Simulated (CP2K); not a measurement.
# AM1 run of CH6NPSi (SMILES C1NP[SiH2]1)

Aim: the vertical singlet–triplet gap of CH6NPSi at AM1, from 2 runs. 

The calculation is run with CP2K 2026.2.

1 further run of the same task is left out (set aside as unsound or not needed). Runs told in other sessions of the task aren't counted.

### Step 1. The system as given

The species is CH6NPSi (10 atoms), meant as a singlet with charge 0. As SMILES, `C1NP[SiH2]1`. The coordinates come from a PBE0-D4/def2-TZVP relaxation.

Bond lengths: C1–N2 1.466 Å, N2–P3 1.737 Å, C1–Si4 1.900 Å, P3–Si4 2.263 Å, C1–H5 1.093 Å, C1–H6 1.100 Å, N2–H7 1.012 Å, P3–H8 1.446 Å, Si4–H9 1.486 Å, Si4–H10 1.487 Å. Some angles: C1–N2–P3 108.9°, N2–C1–Si4 91.5°, N2–P3–Si4 73.5°, C1–Si4–P3 77.1°, C1–N2–H7 117.5°, P3–N2–H7 118.9°, N2–C1–H5 113.1°, N2–C1–H6 113.5°, Si4–C1–H5 118.6°, Si4–C1–H6 110.6°.

### Step 2. A single-point energy at AM1

File molecule.pdb:

```
HETATM    1 C    MOL A   1      -0.519   0.754  -0.280  1.00  0.00           C
HETATM    2 N    MOL A   1       0.389   0.867   0.865  1.00  0.00           N
HETATM    3 P    MOL A   1       0.974  -0.716   1.276  1.00  0.00           P
HETATM    4 Si   MOL A   1       0.382  -0.797  -0.907  1.00  0.00          SI
HETATM    5 H    MOL A   1      -0.526   1.647  -0.911  1.00  0.00           H
HETATM    6 H    MOL A   1      -1.554   0.512   0.004  1.00  0.00           H
HETATM    7 H    MOL A   1       0.126   1.500   1.609  1.00  0.00           H
HETATM    8 H    MOL A   1      -0.253  -1.394   1.632  1.00  0.00           H
HETATM    9 H    MOL A   1       1.493  -0.500  -1.848  1.00  0.00           H
HETATM   10 H    MOL A   1      -0.429  -1.926  -1.436  1.00  0.00           H
END
```

File run.inp:

```
&FORCE_EVAL
    METHOD QUICKSTEP
    &DFT
        # Quickstep
        &QS
            METHOD AM1
            EPS_DEFAULT 1.0E-10
            &SE
                &COULOMB
                    CUTOFF [angstrom] 50
                    RC_RANGE [angstrom] 0
                &END COULOMB
                &EXCHANGE
                    CUTOFF [angstrom] 50
                    RC_RANGE [angstrom] 0
                &END EXCHANGE
            &END SE
        &END QS
        &POISSON
            PERIODIC NONE
            POISSON_SOLVER ANALYTIC
        &END POISSON
        # SCF settings
        &SCF
            SCF_GUESS ATOMIC
            EPS_SCF 1.0E-07
            MAX_SCF 50
            &OT
                MINIMIZER DIIS
                PRECONDITIONER FULL_SINGLE_INVERSE
            &END OT
            &OUTER_SCF
                EPS_SCF 1.0E-07
                MAX_SCF 10
            &END OUTER_SCF
        &END SCF
        &PRINT
            &MOMENTS
                PERIODIC F
                REFERENCE COM
                MAX_MOMENT 1
            &END MOMENTS
            &MO_CUBES
                NLUMO 1
                NHOMO -1
                WRITE_CUBE F
            &END MO_CUBES
            &HIRSHFELD OFF
            &END HIRSHFELD
        &END PRINT
    &END DFT
    &SUBSYS
        # box in angstrom
        &CELL
            ABC 15 15.6 15.5
            PERIODIC NONE
        &END CELL
        &TOPOLOGY
            COORD_FILE_NAME molecule.pdb
            COORD_FILE_FORMAT PDB
            CONN_FILE_FORMAT OFF
            &CENTER_COORDINATES
            &END CENTER_COORDINATES
        &END TOPOLOGY
    &END SUBSYS
&END FORCE_EVAL

&GLOBAL
    PROJECT_NAME run
    RUN_TYPE ENERGY
    PRINT_LEVEL MEDIUM
&END GLOBAL
```

Launch:

```bash
$ OMP_NUM_THREADS=1 cp2k.psmp -i run.inp -o run.out
```

What it wrote:

```text
CP2K| version string:                                       CP2K version 2026.2
[...]
 GLOBAL| Method name                                                        CP2K
[...]
 GLOBAL| Run type                                                         ENERGY
[...]
                             - Atoms:                                         10
[...]
                             - Spherical basis functions:                     22
[...]
 Number of electrons:                                                         24
[...]
     1 OT DIIS     0.80E-01    0.0     0.31680570       -19.0988547913 -1.91E+01
[...]
    16 OT DIIS     0.80E-01    0.0     0.00000008       -23.0664873121 -2.26E-12
  *** SCF run converged in    16 steps ***
  Core-core repulsion energy [eV]:                           1452.63768211832416
  Core Hamiltonian energy [eV]:                              -961.30210151638516
  Two-electron integral energy [eV]:                        -2238.01324214547276
  Electronic energy [eV]:                                   -2080.30872258912177
  Total energy [eV]:                                         -627.67104047079749
  Atomic reference energy [eV]:                               628.88470934142936
  Heat of formation [kcal/mol]:                                27.98787126076756
[...]
 SE_DIPOLE| Moment [Debye]          2.68378588       0.33485177       1.27671368
 SE_DIPOLE| Derivative [a.u.]       0.00000000       0.00000000       0.00000000
 *** WARNING in qs_scf_post_se.F:140 :: Printing of MO cube files not ***
 *** implemented for Semi-Empirical method.                           ***
 ENERGY| Total FORCE_EVAL ( QS ) energy [hartree]            -23.066487312058065
[...]
```

Run time: 1.1 s. Hardware: 1 thread of Intel Xeon 6975P-C (Granite Rapids), shared host; peak memory 0.2 GiB.

### Step 3. The triplet

molecule.pdb is that of step 2.

File qs.inp:

```
&global
    project_name qs
    run_type ENERGY
    print_level MEDIUM
&end
&force_eval
    method Quickstep
    &dft
        multiplicity 3
        uks T
        &qs
            method AM1
            eps_default 1.0E-10
            &se
                &coulomb
                    cutoff [angstrom] 50
                    rc_range [angstrom] 0
                &end
                &exchange
                    cutoff [angstrom] 50
                    rc_range [angstrom] 0
                &end
            &end
        &end
        &poisson
            periodic NONE
            poisson_solver ANALYTIC
        &end
        &scf
            scf_guess ATOMIC
            eps_scf 1.0E-07
            max_scf 50
            &ot
                minimizer DIIS
                preconditioner FULL_SINGLE_INVERSE
            &end
            &outer_scf
                eps_scf 1.0E-07
                max_scf 10
            &end
        &end
        &print
            &moments
                periodic F
                reference COM
                max_moment 1
            &end
            &mo_cubes
                nlumo 1
                nhomo -1
                write_cube F
            &end
            &hirshfeld OFF
            &end
        &end
    &end
    &subsys
        &cell
            abc 15 15.6 15.5
            periodic NONE
        &end
        &topology
            coord_file_name molecule.pdb
            coord_file_format PDB
            conn_file_format OFF
            &center_coordinates
            &end
        &end
    &end
&end
```

Launch:

```bash
$ OMP_NUM_THREADS=1 cp2k.psmp qs.inp > qs.out
```

What it wrote:

```text
CP2K| version string:                                       CP2K version 2026.2
[...]
 GLOBAL| Method name                                                        CP2K
[...]
 GLOBAL| Run type                                                         ENERGY
[...]
                             - Atoms:                                         10
[...]
                             - Spherical basis functions:                     22
[...]
 Number of electrons:                                                         13
[...]
     1 OT DIIS     0.80E-01    0.0     0.15577697       -19.1277619952 -1.91E+01
[...]
    14 OT DIIS     0.80E-01    0.0     0.00000009       -22.9934618127 -2.74E-12
  *** SCF run converged in    14 steps ***
  Core-core repulsion energy [eV]:                           1452.63768211832416
  Core Hamiltonian energy [eV]:                              -953.77740292374449
  Two-electron integral energy [eV]:                        -2249.08838954394741
  Electronic energy [eV]:                                   -2078.32159769571808
  Total energy [eV]:                                         -625.68391557739403
  Atomic reference energy [eV]:                               628.88470934142936
  Heat of formation [kcal/mol]:                                73.81206354369621
[...]
 SE_DIPOLE| Moment [Debye]          4.20995132      -3.77599167      -0.31908290
 SE_DIPOLE| Derivative [a.u.]       0.00000000       0.00000000       0.00000000
 *** WARNING in qs_scf_post_se.F:140 :: Printing of MO cube files not ***
 *** implemented for Semi-Empirical method.                           ***
 ENERGY| Total FORCE_EVAL ( QS ) energy [hartree]            -22.993461812734751
[...]
```

Wall time 3.9 s (1 thread of Intel Xeon 6975P-C (Granite Rapids), shared host); peak memory 0.2 GiB.

### Step 4. What came out

Level: AM1.

| quantity | value |
| --- | --- |
| singlet: total energy | -23.06649 Eh |
| singlet: dipole moment | 2.99 D |
| singlet: heat of formation | 28.0 kcal/mol |
| triplet: total energy | -22.99346 Eh |
| triplet: dipole moment | 5.66 D |
| triplet: heat of formation | 73.8 kcal/mol |
| vertical energy of the triplet above the singlet | 1.987 eV |

At this shape the triplet lies 1.99 eV (192 kJ/mol) above the singlet.
